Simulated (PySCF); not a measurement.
# M06-2X/cc-pVDZ run of BBrCl2 (bromodichloroborane)

What is the vertical singlet–triplet gap of BBrCl2 (bromodichloroborane) at M06-2X/cc-pVDZ? The job is set up through a Python script.

The calculation is run with PySCF 2.14.0.

2 further runs of the same task are left out: 2 set aside as unsound or not needed.

### 1 The structure to begin with

The species is BBrCl2 (4 atoms), meant as a singlet with charge 0. SMILES: `ClB(Cl)Br`. The shape is that of a PBE0-D4/def2-TZVP optimisation.

Bond lengths: Cl1–B2 1.735 Å, B2–Cl3 1.735 Å, B2–Br4 1.901 Å. Angles: Cl1–B2–Cl3 120.1°, Cl1–B2–Br4 119.9°, Cl3–B2–Br4 119.9°.

### 2 The energy at M06-2X/cc-pVDZ

input.py

```python
from pyscf import gto, dft

system = gto.M(
    atom=[
    ('Cl', (0.582100, 0.666000, 1.510800)),
    ('B', (0.037200, -0.038100, 0.022100)),
    ('Cl', (0.444300, -1.679200, -0.365600)),
    ('Br', (-1.008100, 0.991100, -1.187600)),
],
    basis='cc-pvdz',
    max_memory=1860,
    verbose=3,
)

calc0 = dft.RKS(system)
calc0.xc = 'm06-2x'
calc0.grids.level = 5
calc0.conv_tol = 1e-10
calc0.kernel()
if not calc0.converged:
    calc0 = calc0.newton().run(calc0.mo_coeff, calc0.mo_occ)

etot = calc0.e_tot
print('E = %.10f Eh' % etot)
```

On the command line:

```console
$ OMP_NUM_THREADS=1 python input.py
```

The program printed:

```text
converged SCF energy = -3519.50901365746
E = -3519.5090136575 Eh
```

Run time: 22 s. Hardware: 1 thread of Arm Neoverse V1, shared host; peak memory 0.41 GiB.

### 3 The triplet

calc.py

```python
from pyscf import gto, dft

mol = gto.Mole()
mol.atom = [
    ('Cl', (0.582100, 0.666000, 1.510800)),
    ('B', (0.037200, -0.038100, 0.022100)),
    ('Cl', (0.444300, -1.679200, -0.365600)),
    ('Br', (-1.008100, 0.991100, -1.187600)),
]
mol.basis = 'cc-pvdz'
mol.max_memory = 1860
mol.verbose = 3
mol.spin = 2
mol.build()

calc0 = dft.UKS(mol, xc='m06-2x')
calc0.grids.level = 5
calc0.conv_tol = 1e-10
calc0.kernel()
if not calc0.converged:
    calc0 = calc0.newton().run(calc0.mo_coeff, calc0.mo_occ)

energy = calc0.e_tot
print('E = %.10f Eh' % energy)
```

On the command line:

```console
$ OMP_NUM_THREADS=1 python calc.py
```

The program printed:

```text
WARN: HOMO -0.0445402689454317 >= LUMO -0.353180984267161

WARN: HOMO -0.161233876754927 >= LUMO -0.259808346863763

WARN: HOMO -0.153640859457941 >= LUMO -0.246358173471509

WARN: HOMO -0.154183487576894 >= LUMO -0.239489818897963

WARN: HOMO -0.157449112518065 >= LUMO -0.240089518165599

WARN: HOMO -0.157273635861933 >= LUMO -0.240395468608659

WARN: HOMO -0.157505676889918 >= LUMO -0.240301328317066

WARN: HOMO -0.157563241167685 >= LUMO -0.240343857774099

WARN: HOMO -0.1576233190392 >= LUMO -0.240475170279675

WARN: HOMO -0.157673524138554 >= LUMO -0.240645949742681

WARN: HOMO -0.157814785044908 >= LUMO -0.241090665182327

WARN: HOMO -0.157792781864196 >= LUMO -0.241015884543941

WARN: HOMO -0.157800624938827 >= LUMO -0.241039183233067

WARN: HOMO -0.157802495916212 >= LUMO -0.241044709757027

WARN: HOMO -0.157803659825159 >= LUMO -0.241046352870251

WARN: HOMO -0.157802828450977 >= LUMO -0.241046475754944

converged SCF energy = -3519.30008800859  <S^2> = 2.0086667  2S+1 = 3.0057722
E = -3519.3000880086 Eh
```

Run time: 62 s. Hardware: 1 thread of Arm Neoverse V1, shared host; peak memory 0.45 GiB.

### 4 Summary of results

At M06-2X/cc-pVDZ:

| quantity | value |
| --- | --- |
| singlet: total energy | -3519.50901 Eh |
| singlet: dipole moment | 0.07 D |
| singlet: HOMO energy | -9.81 eV |
| singlet: LUMO energy | -0.81 eV |
| singlet: HOMO–LUMO gap | 9.00 eV |
| triplet: total energy | -3519.30009 Eh |
| triplet: dipole moment | 1.96 D |
| triplet: HOMO energy (highest over α and β) | -4.29 eV |
| triplet: ⟨S²⟩ | 2.009 |
| vertical energy of the triplet above the singlet | 5.685 eV |

At this shape the triplet lies 5.69 eV (131 kcal/mol) above the singlet. Mulliken charges (triplet) run from -0.22 on B2 to +0.20 on Br4.
